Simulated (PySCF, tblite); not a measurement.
**C₆H₉BrSi₂: geometry, infrared bands and NMR shifts**

What infrared bands and NMR shifts should C₆H₉BrSi₂ (`CC#CC#C[Si@@](C)([SiH3])Br`) show?

The runs use tblite 0.8.0 and PySCF 2.14.0, with density-fitted response routines of our own; the level of theory stands in each step. All values are computed, except where a source is named. Atoms count from 0, in the outputs and in this text.

### Step 1. The starting structure

18 atoms, charge 0, multiplicity 1; geometry from: force field or distance geometry start.

Bonds of the start (Å): C0–C1 1.46, C1–C2 1.20, C2–C3 1.54, C3–C4 1.21, C4–Si5 1.86, Si5–C6 1.85, Si5–Si7 2.30, Si5–Br8 2.23, C0–H9 1.09, C0–H10 1.09, C0–H11 1.10, C6–H12 1.09, C6–H13 1.10, C6–H14 1.10, Si7–H15 1.49, Si7–H16 1.49, Si7–H17 1.49.

### Step 2. Relaxing the molecule with GFN2-xTB

What the job is given:

```
{"job": {"kind": "relax", "xc": "GFN2-xTB", "basis": "xTB"}, "charge": 0, "multiplicity": 1}
C      3.452600    -0.374700    -3.877100
C      2.537300    -0.316400    -2.736400
C      1.811800    -0.284000    -1.778700
C      0.853600    -0.222000    -0.579100
C      0.113100    -0.191500     0.380400
Si    -1.045200    -0.126700     1.837100
C     -1.057800     1.547000     2.636400
Si    -3.178900    -0.656900     1.175300
Br    -0.316000    -1.606400     3.339400
H      4.101800     0.498100    -3.886100
H      4.063800    -1.272600    -3.844600
H      2.875900    -0.387700    -4.811800
H     -1.405500     2.316900     1.952900
H     -0.053700     1.828300     2.977900
H     -1.725300     1.573700     3.512700
H     -3.244600    -2.013100     0.565800
H     -4.110500    -0.631400     2.338900
H     -3.681100     0.325800     0.178600
```

The run is started by

```bash
> OMP_NUM_THREADS=1 python probes_run.py task.json out
```

This one command runs all jobs of the session in turn.

Log:

```text
step      E/eV     max force
  0    -676.52129    4.770
  1    -676.67825    5.582
  2    -676.96643    1.461
  3    -677.02478    1.516
  4    -677.05160    2.276
  5    -677.08612    0.401
  6    -677.10555    0.452
  7    -677.12035    0.627
  8    -677.13737    0.412
  9    -677.14858    0.178
 10    -677.15390    0.202
 11    -677.15793    0.174
 12    -677.16162    0.165
 13    -677.16530    0.125
 14    -677.16827    0.152
 15    -677.17017    0.149
 16    -677.17152    0.136
 17    -677.17300    0.127
 18    -677.17486    0.123
 19    -677.17685    0.113
 20    -677.17853    0.097
 21    -677.17977    0.100
 22    -677.18077    0.105
 23    -677.18164    0.085
 24    -677.18240    0.061
 25    -677.18301    0.058
 26    -677.18346    0.064
 27    -677.18386    0.065
 28    -677.18425    0.065
 29    -677.18467    0.070
 30    -677.18515    0.077
 31    -677.18567    0.080
 32    -677.18621    0.081
 33    -677.18671    0.077
 34    -677.18709    0.063
 35    -677.18735    0.044
 36    -677.18754    0.040
 37    -677.18775    0.048
 38    -677.18800    0.070
 39    -677.18828    0.077
 40    -677.18854    0.063
 41    -677.18873    0.037
 42    -677.18886    0.025
 43    -677.18896    0.021
 44    -677.18906    0.024
 45    -677.18919    0.032
 46    -677.18937    0.036
 47    -677.18952    0.028
 48    -677.18963    0.023
 49    -677.18971    0.023
 50    -677.18982    0.030
 51    -677.18996    0.042
 52    -677.19010    0.036
 53    -677.19018    0.016
 54    -677.19021    0.012
 55    -677.19024    0.015
 56    -677.19027    0.014
 57    -677.19028    0.009
```

Relaxation path: (not every step is listed)

```
step  energy from step 0 (eV)  largest force (eV/Å)
   0                   0.0000                4.7703
   1                  -0.1570                5.5817
   2                  -0.4451                1.4612
   3                  -0.5035                1.5160
   4                  -0.5303                2.2759
   5                  -0.5648                0.4012
   6                  -0.5843                0.4520
   7                  -0.5991                0.6268
   8                  -0.6161                0.4120
  12                  -0.6403                0.1655
  16                  -0.6502                0.1361
  20                  -0.6572                0.0972
  24                  -0.6611                0.0611
  28                  -0.6630                0.0646
  32                  -0.6649                0.0806
  36                  -0.6662                0.0401
  40                  -0.6672                0.0627
  44                  -0.6678                0.0242
  48                  -0.6683                0.0227
  52                  -0.6688                0.0360
  53                  -0.6689                0.0165
  54                  -0.6689                0.0123
  55                  -0.6689                0.0146
  56                  -0.6690                0.0142
  57                  -0.6690                0.0091
```

Distances of close pairs at the start and the end, largest changes first:

```
   bond  before (Å)  after (Å)  change (Å)
  C2–C3       1.537      1.355      -0.182
Si5–Br8       2.231      2.284      +0.053
 Si5–C6       1.855      1.902      +0.047
Si7–H15       1.488      1.462      -0.027
Si7–H16       1.491      1.464      -0.027
  C0–C1       1.464      1.439      -0.024
Si7–H17       1.487      1.464      -0.023
Si5–Si7       2.296      2.319      +0.023
```

The next job starts from the end point, and lists it.

### Step 3. Infrared spectrum with GFN2-xTB

What the job is given:

```
{"job": {"kind": "ir", "xc": "GFN2-xTB", "basis": "xTB"}, "charge": 0, "multiplicity": 1}
C      3.363633    -0.371290    -3.752858
C      2.471787    -0.296188    -2.625723
C      1.722104    -0.239447    -1.679497
C      0.874461    -0.181013    -0.624519
C      0.116868    -0.112144     0.323411
Si    -1.091679    -0.092803     1.712955
C     -0.940840     1.582827     2.600089
Si    -3.238672    -0.729399     1.111158
Br    -0.214805    -1.596852     3.191477
H      4.027419     0.493830    -3.764169
H      3.966287    -1.277780    -3.688446
H      2.792426    -0.391608    -4.681853
H     -1.264715     2.391127     1.950510
H      0.084165     1.786720     2.899809
H     -1.556821     1.608346     3.495973
H     -3.236559    -2.068369     0.525272
H     -4.138641    -0.723049     2.266137
H     -3.745178     0.223412     0.121954
```

Log:

```text
mode    cm-1     km/mol
  1      16.5      0.03
  2      24.0      0.04
  3      30.5      1.40
  4      39.6      0.55
  5      82.7      1.61
  6      99.0      2.91
  7     113.9      7.36
  8     117.8      0.12
  9     133.1      8.23
 10     147.1      9.41
 11     228.1     17.85
 12     237.1     26.42
 13     282.1      0.97
 14     283.0      9.94
 15     300.5     28.10
 16     401.5     10.80
 17     405.9      1.05
 18     412.3     54.29
 19     439.3     23.49
 20     459.4      3.04
 21     512.9     54.57
 22     738.8     66.76
 23     771.0    761.03
 24     789.1    136.88
 25     796.6    147.91
 26     809.5     81.78
 27     822.0     41.71
 28     872.7     45.70
 29    1015.5     11.70
 30    1016.5     11.88
 31    1264.9     81.55
 32    1375.2     12.06
 33    1388.4      7.55
 34    1443.6      6.63
 35    1443.8      6.85
 36    1480.3      0.29
 37    1482.5      0.72
 38    2231.1    142.86
 39    2249.3    184.09
 40    2253.6    397.87
 41    2276.3    289.04
 42    2334.6    318.83
 43    2993.6     17.35
 44    2995.9     16.12
 45    3003.8     33.94
 46    3022.5     29.78
 47    3028.4     27.56
 48    3036.3     11.85
```

The strongest bands and the atoms that carry them (share of the mass-weighted mode):

```
cm⁻¹  km/mol                         atoms
 771   761.0  H15 32 %, H16 28 %, H17 24 %
 789   136.9  H17 51 %, H15 30 %, H16 15 %
 797   147.9  H16 48 %, H15 29 %, H17 17 %
2231   142.9              C3 50 %, C4 44 %
2249   184.1            H16 62 %, H17 35 %
2254   397.9            H17 61 %, H16 35 %
2276   289.0                      H15 95 %
2335   318.8              C2 49 %, C1 45 %
```

### Step 4. NMR shieldings: PBE0/pcSseg-1

Same as in step 3 but for these lines:

```diff
@@ -1,2 +1,2 @@
-{"job": {"kind": "ir", "xc": "GFN2-xTB", "basis": "xTB"}, "charge": 0, "multiplicity": 1}
+{"job": {"kind": "nmr", "xc": "PBE0", "basis": "pcSseg-1"}, "charge": 0, "multiplicity": 1}
 C      3.363633    -0.371290    -3.752858
```

With the program's defaults for keys left out, this is: GIAO PBE0/pcSseg-1 NMR shielding, non-relativistic, gas phase.

Log:

```text
coarse grid: 73488 points
cycle   1  E = -3385.9272110162  dE = -2.761e-01  |g| = 8.158e-01  |ddm| = 4.557e+00
cycle   2  E = -3385.9248517588  dE =  2.359e-03  |g| = 5.696e-01  |ddm| = 1.099e+00
cycle   3  E = -3385.9774495440  dE = -5.260e-02  |g| = 2.567e-01  |ddm| = 7.684e-01
cycle   4  E = -3385.9917183917  dE = -1.427e-02  |g| = 1.215e-01  |ddm| = 3.292e-01
cycle   5  E = -3385.9957348010  dE = -4.016e-03  |g| = 2.010e-02  |ddm| = 1.233e-01
cycle   6  E = -3385.9958098084  dE = -7.501e-05  |g| = 9.359e-03  |ddm| = 2.449e-02
cycle   7  E = -3385.9958287783  dE = -1.897e-05  |g| = 3.275e-03  |ddm| = 8.657e-03
cycle   8  E = -3385.9958314619  dE = -2.684e-06  |g| = 5.950e-04  |ddm| = 3.457e-03
final grid: 152528 points
cycle   9  E = -3385.9958267385  dE =  7.524e-08  |g| = 9.130e-04  |ddm| = 4.331e-03
cycle  10  E = -3385.9958258736  dE =  8.648e-07  |g| = 1.983e-03  |ddm| = 2.689e-03
cycle  11  E = -3385.9958269657  dE = -1.092e-06  |g| = 2.826e-04  |ddm| = 1.771e-03
cycle  12  E = -3385.9958269848  dE = -1.914e-08  |g| = 3.215e-05  |ddm| = 2.923e-04
cycle  13  E = -3385.9958269850  dE = -2.192e-10  |g| = 1.629e-05  |ddm| = 4.386e-05
converged SCF energy = -3385.9958269850

GIAO shielding tensors (ppm)
atom      isotropic    diamagn.    paramagn.     s11        s22        s33       span
  0 C      181.237     256.017     -74.780    172.317    172.452    198.942     26.625
  1 C       99.411     273.425    -174.014     10.874     12.633    274.726    263.852
  2 C      114.598     247.042    -132.444     34.650     34.933    274.212    239.561
  3 C       82.479     255.315    -172.837      0.121      5.490    241.825    241.705
  4 C      103.678     269.446    -165.768      5.025     14.541    291.468    286.443
  5 Si     350.583     880.886    -530.303    298.451    370.048    383.249     84.798
  6 C      177.420     253.771     -76.351    164.847    175.808    191.607     26.760
  7 Si     455.975     880.048    -424.073    444.185    452.102    471.639     27.454
  8 Br    2559.378    3125.712    -566.334   2325.799   2519.030   2833.306    507.506
  9 H       29.533      28.541       0.992     24.308     27.703     36.587     12.279
 10 H       29.485      28.169       1.316     24.248     27.792     36.413     12.165
 11 H       29.510      29.279       0.231     24.302     27.746     36.482     12.180
 12 H       31.248      31.651      -0.403     26.968     28.106     38.669     11.700
 13 H       30.588      31.071      -0.483     26.606     28.768     36.391      9.786
 14 H       31.047      27.608       3.439     27.016     28.735     37.390     10.374
 15 H       28.083      29.047      -0.964     24.719     26.362     33.168      8.449
 16 H       28.181      28.082       0.099     24.610     26.315     33.617      9.007
 17 H       28.181      29.355      -1.175     24.662     26.080     33.800      9.138
```

Run time: 1.7 min. Hardware: 1 thread of Arm Neoverse N1, shared host; peak memory 1.1 GiB.

The references, computed at this level on geometries of the same kind, shield at (ppm): 1H TMS 31.72, 13C TMS 186.9, 29Si TMS 349.2, 79Br HBr 2622. Their shielding less the atom's gives the shift. The references are single molecules in the gas phase. Atoms listed in one row are averaged.

```
        atoms                               environment  σ (ppm)  δ (ppm)  δ scaled to CDCl3
           C3                             alkyne carbon     82.5    104.4              100.0
           C1                             alkyne carbon     99.4     87.5               83.5
           C4                             alkyne carbon    103.7     83.2               79.3
           C2                             alkyne carbon    114.6     72.3               68.7
           C6                methyl carbon bonded to Si    177.4      9.5                7.4
           C0                 propargylic methyl carbon    181.2      5.7                3.6
H15, H16, H17        hydrogen on a silicon bonded to Si    28.15     3.57                  –
 H9, H10, H11   hydrogen on a propargylic methyl carbon    29.51     2.21               2.19
H12, H13, H14  hydrogen on a methyl carbon bonded to Si    30.96     0.76               0.82
          Si5             silicon bonded to 2 C, Br, Si    350.6     -1.4                  –
          Si7                 silicon bonded to Si, 3 H    456.0   -106.8                  –
          Br8                      bromine bonded to Si     2559       63                  –
```

The scaled column applies a straight-line fit of computed shieldings to shifts measured in CDCl3, with any fitted terms for Cl, Br or S neighbours (root-mean-square error 0.16 ppm for H, 1.9 ppm for C).

The run also stored atomic charges by several schemes (e):

```
atoms  Mulliken    IAO  Hirshfeld  ESP fit
   C0     -0.21  -0.44      -0.09    -0.57
   C1     -0.37   0.02       0.00     0.27
   C2      0.07  -0.08      -0.06    -0.36
   C3      0.17   0.00      -0.02     0.20
   C4     -0.42  -0.34      -0.15    -0.27
  Si5      0.70   0.75       0.31     0.32
   C6     -0.60  -0.71      -0.21    -0.47
  Si7      0.26   0.30       0.23     0.16
  Br8     -0.38  -0.28      -0.14    -0.18
```

Mayer bond orders: C0–C1 1.26, C1–C2 2.07, C2–C3 0.95, C3–C4 2.24, C4–Si5 0.94, Si5–C6 0.97, Si5–Si7 0.91, Si5–Br8 0.87.

### Step 5. Results

```
                                                              quantity                                  value
                             strongest single infrared mode (GFN2-xTB)                   771 cm⁻¹, 761 km/mol
                                          zero-point energy (GFN2-xTB)                          73.9 kcal/mol
                                13C shifts against TMS (PBE0/pcSseg-1)  104.4, 87.5, 83.2, 72.3, 9.5, 5.7 ppm
1H shifts against TMS (PBE0/pcSseg-1, means over atoms taken as alike)                   3.57, 2.21, 0.76 ppm
                               29Si shifts against TMS (PBE0/pcSseg-1)                       -1.4, -106.8 ppm
                               79Br shifts against HBr (PBE0/pcSseg-1)                                 63 ppm
```

The optimisation took 57 steps and gained 0.669 eV; among the close pairs (by a distance rule), C2–C3 changed most, from 1.537 to 1.355 Å. No mode is imaginary among the 48: a minimum at this level. The strongest single mode, at 771 cm⁻¹, is spread over several atoms, H15, H16, H17 among them. GFN2-xTB is a fitted tight-binding method: band positions and strengths are rough. Its intensities can rank the bands wrongly. At PBE0/pcSseg-1: The widest tensor belongs to Br8: span 508 ppm, with a paramagnetic part of -566 ppm. Spin-orbit coupling is left out, which matters for shieldings and couplings at and beside the heavy atoms.
